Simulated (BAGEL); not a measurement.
# CH6BNP (SMILES C[N]BP): UHF/cc-pVDZ (density fitting with qzvpp-jkfit)

Aim: the vertical ionisation energy of CH6BNP at UHF/cc-pVDZ (density fitting with qzvpp-jkfit), from 2 runs. 

Program for the calculation: BAGEL 1.2.2.

### Step 1. The structure to begin with

CH6BNP has 10 atoms, charge 0, and is taken as a doublet. SMILES: `C[N]BP`. The shape is that of a GFN2-xTB optimisation. This is one conformer, not always the lowest.

Bond lengths: C1–N2 1.393 Å, N2–B3 1.295 Å, B3–P4 2.021 Å, C1–H5 1.096 Å, C1–H6 1.095 Å, C1–H7 1.099 Å, B3–H8 1.166 Å, P4–H9 1.394 Å, P4–H10 1.393 Å. Some angles: C1–N2–B3 157.6°, N2–B3–P4 117.0°, N2–C1–H5 109.3°, N2–C1–H6 110.7°, N2–C1–H7 111.9°, N2–B3–H8 130.7°, P4–B3–H8 112.3°, B3–P4–H9 94.5°, B3–P4–H10 97.7°, H5–C1–H6 108.7°.

### Step 2. The energy at UHF/cc-pVDZ (density fitting with qzvpp-jkfit)

File input.json:

```json
{ "bagel" : [

{
  "title" : "molecule",
  "basis" : "cc-pvdz.json",
  "df_basis" : "qzvpp-jkfit",
  "angstrom" : true,
  "geometry" : [
    { "atom" : "C", "xyz" : [   -1.036050,    1.247090,    0.335770 ] },
    { "atom" : "N", "xyz" : [    0.152630,    0.792080,   -0.231510 ] },
    { "atom" : "B", "xyz" : [    0.998600,   -0.060660,   -0.715900 ] },
    { "atom" : "P", "xyz" : [    0.552840,   -2.020400,   -0.501980 ] },
    { "atom" : "H", "xyz" : [   -1.394300,    2.118980,   -0.223090 ] },
    { "atom" : "H", "xyz" : [   -0.879140,    1.539200,    1.379380 ] },
    { "atom" : "H", "xyz" : [   -1.827400,    0.485090,    0.296060 ] },
    { "atom" : "H", "xyz" : [    2.027010,    0.103660,   -1.240610 ] },
    { "atom" : "H", "xyz" : [    1.670630,   -2.301790,    0.281860 ] },
    { "atom" : "H", "xyz" : [   -0.264830,   -1.903250,    0.620020 ] }
  ]
},
{ "title" : "uhf", "nopen" : 1 },
{ "title" : "print", "file" : "orbitals.molden", "orbitals" : true }

]}
```

The basis set cc-pVDZ is read from a file made from the Basis Set Exchange's data (not shown).

Command:

```sh
$ BAGEL_NUM_THREADS=1 BAGEL input.json > input.out
```

The program printed:

```text
* using 1 threads per process

  ===============================================================
  ===============================================================

  *** Geometry ***

  { "atom" : "C", "xyz" : [     -1.957851,      2.356659,      0.634513 ] },
  { "atom" : "N", "xyz" : [      0.288429,      1.496814,     -0.437490 ] },
  { "atom" : "B", "xyz" : [      1.887081,     -0.114631,     -1.352855 ] },
  { "atom" : "P", "xyz" : [      1.044716,     -3.818003,     -0.948605 ] },
  { "atom" : "H", "xyz" : [     -2.634845,      4.004292,     -0.421579 ] },
  { "atom" : "H", "xyz" : [     -1.661334,      2.908666,      2.606650 ] },
  { "atom" : "H", "xyz" : [     -3.453286,      0.916687,      0.559472 ] },
  { "atom" : "H", "xyz" : [      3.830494,      0.195889,     -2.344413 ] },
  { "atom" : "H", "xyz" : [      3.157033,     -4.349753,      0.532638 ] },
  { "atom" : "H", "xyz" : [     -0.500456,     -3.596621,      1.171668 ] },

  Number of auxiliary basis functions:      463

  Since a DF basis is specified, we compute 2- and 3-index integrals:
    o Being stored without compression. Storage requirement is 0.030 GB

  Number of basis functions:       90
  Number of electrons      :       39

    * METHOD: MOLECULE                             0.38

  *** Open-shell HF ***

  === Nuclear Repulsion ===
   138.4665429488

      * DIIS with orbital gradients will be used.

  === UHF iteration (cc-pvdz.json) ===
      0       -460.84394246          0.03804478           0.18
      1       -460.92974543          0.04160794           0.18
      2       -460.98334940          0.03314944           0.18
      3       -461.18702848          0.00408158           0.18
      4       -461.19784685          0.00209401           0.18
      5       -461.20233884          0.00158287           0.18
      6       -461.20741104          0.00059870           0.18
      7       -461.20780473          0.00034985           0.18
      8       -461.20805157          0.00021418           0.18
      9       -461.20815194          0.00015819           0.18
     10       -461.20821461          0.00010601           0.18
     11       -461.20825107          0.00007266           0.18
     12       -461.20826618          0.00003461           0.18
     13       -461.20827039          0.00001800           0.18
     14       -461.20827389          0.00000901           0.18
     15       -461.20827469          0.00000503           0.18
     16       -461.20827492          0.00000276           0.18
     17       -461.20827495          0.00000137           0.18
     18       -461.20827496          0.00000098           0.18
     19       -461.20827496          0.00000079           0.18
     20       -461.20827496          0.00000058           0.18
     21       -461.20827496          0.00000039           0.18
     22       -461.20827496          0.00000024           0.18
     23       -461.20827496          0.00000012           0.18
     24       -461.20827496          0.00000005           0.18
     25       -461.20827496          0.00000003           0.18
     26       -461.20827496          0.00000002           0.18
     27       -461.20827496          0.00000001           0.18
     28       -461.20827496          0.00000001           0.18
    * SCF iteration converged.

    * S^2 (UHF) is 0.7896

    * Permanent dipole moment:
           (    0.529855,    -0.806141,    -0.450344) a.u.

    * METHOD: UHF                                  5.50

    * METHOD: PRINT                                0.04

  ===============================================================
```

Wall time 6.3 s (1 thread of Arm Neoverse N1, shared host); peak memory 0.12 GiB.

### Step 3. The singlet cation, same level

File calc.json:

```json
{ "bagel": [

{
  "title": "molecule",
  "basis": "cc-pvdz.json",
  "df_basis": "qzvpp-jkfit",
  "angstrom": true,
  "geometry": [
    { "atom": "C", "xyz": [      -1.036050,       1.247090,       0.335770 ] },
    { "atom": "N", "xyz": [       0.152630,       0.792080,      -0.231510 ] },
    { "atom": "B", "xyz": [       0.998600,      -0.060660,      -0.715900 ] },
    { "atom": "P", "xyz": [       0.552840,      -2.020400,      -0.501980 ] },
    { "atom": "H", "xyz": [      -1.394300,       2.118980,      -0.223090 ] },
    { "atom": "H", "xyz": [      -0.879140,       1.539200,       1.379380 ] },
    { "atom": "H", "xyz": [      -1.827400,       0.485090,       0.296060 ] },
    { "atom": "H", "xyz": [       2.027010,       0.103660,      -1.240610 ] },
    { "atom": "H", "xyz": [       1.670630,      -2.301790,       0.281860 ] },
    { "atom": "H", "xyz": [      -0.264830,      -1.903250,       0.620020 ] }
  ]
},

{
  "title": "hf",
  "charge": 1
},

{
  "title": "print",
  "file": "orbitals.molden",
  "orbitals": true
}

]}
```

The basis set cc-pVDZ is read from a file made from the Basis Set Exchange's data (not shown).

Command:

```sh
$ BAGEL_NUM_THREADS=1 BAGEL calc.json > calc.out
```

The program printed:

```text
* using 1 threads per process

  ===============================================================
  ===============================================================

  *** Geometry ***

  { "atom" : "C", "xyz" : [     -1.957851,      2.356659,      0.634513 ] },
  { "atom" : "N", "xyz" : [      0.288429,      1.496814,     -0.437490 ] },
  { "atom" : "B", "xyz" : [      1.887081,     -0.114631,     -1.352855 ] },
  { "atom" : "P", "xyz" : [      1.044716,     -3.818003,     -0.948605 ] },
  { "atom" : "H", "xyz" : [     -2.634845,      4.004292,     -0.421579 ] },
  { "atom" : "H", "xyz" : [     -1.661334,      2.908666,      2.606650 ] },
  { "atom" : "H", "xyz" : [     -3.453286,      0.916687,      0.559472 ] },
  { "atom" : "H", "xyz" : [      3.830494,      0.195889,     -2.344413 ] },
  { "atom" : "H", "xyz" : [      3.157033,     -4.349753,      0.532638 ] },
  { "atom" : "H", "xyz" : [     -0.500456,     -3.596621,      1.171668 ] },

  Number of auxiliary basis functions:      463

  Since a DF basis is specified, we compute 2- and 3-index integrals:
    o Being stored without compression. Storage requirement is 0.030 GB

  Number of basis functions:       90
  Number of electrons      :       39

    * METHOD: MOLECULE                             0.38

  *** RHF ***

  === Nuclear Repulsion ===
   138.4665429488

      * DIIS with orbital gradients will be used.

  === RHF iteration (cc-pvdz.json) ===
      0       -460.51178240          0.02059159           0.09
      1       -460.44464640          0.02924669           0.09
      2       -460.86535046          0.00410038           0.09
      3       -460.88217048          0.00125420           0.09
      4       -460.88558211          0.00067949           0.09
      5       -460.88695952          0.00034874           0.09
      6       -460.88728430          0.00014291           0.09
      7       -460.88734740          0.00008566           0.09
      8       -460.88737554          0.00005367           0.09
      9       -460.88739038          0.00003727           0.09
     10       -460.88740027          0.00002262           0.09
     11       -460.88740408          0.00001232           0.09
     12       -460.88740469          0.00000521           0.09
     13       -460.88740477          0.00000264           0.09
     14       -460.88740479          0.00000135           0.09
     15       -460.88740480          0.00000055           0.09
     16       -460.88740480          0.00000035           0.09
     17       -460.88740480          0.00000027           0.09
     18       -460.88740480          0.00000019           0.09
     19       -460.88740480          0.00000013           0.09
     20       -460.88740480          0.00000007           0.09
     21       -460.88740480          0.00000003           0.09
     22       -460.88740480          0.00000001           0.09
    * SCF iteration converged.

    * Permanent dipole moment:
           (    0.208973,    -0.419062,    -0.284678) a.u.

    * METHOD: HF                                   2.34

    * METHOD: PRINT                                0.03

  ===============================================================
```

Run time: 2.9 s. Hardware: 1 thread of Arm Neoverse N1, shared host; peak memory 0.12 GiB.

### Step 4. Results

Level: UHF/cc-pVDZ (density fitting with qzvpp-jkfit).

```
                                          quantity          value
                      doublet CH6BNP: total energy  -461.20827 Eh
                     doublet CH6BNP: dipole moment         2.71 D
                              doublet CH6BNP: ⟨S²⟩          0.790
                      singlet cation: total energy  -460.88740 Eh
                       singlet cation: HOMO energy      -16.01 eV
                       singlet cation: LUMO energy       -6.83 eV
                     singlet cation: HOMO–LUMO gap        9.18 eV
vertical ionisation energy (to the singlet cation)       8.731 eV
```

What this shows: Removing an electron at fixed nuclei costs 8.73 eV (842 kJ/mol). Only the singlet of the ionised species was computed; a triplet could lie lower.
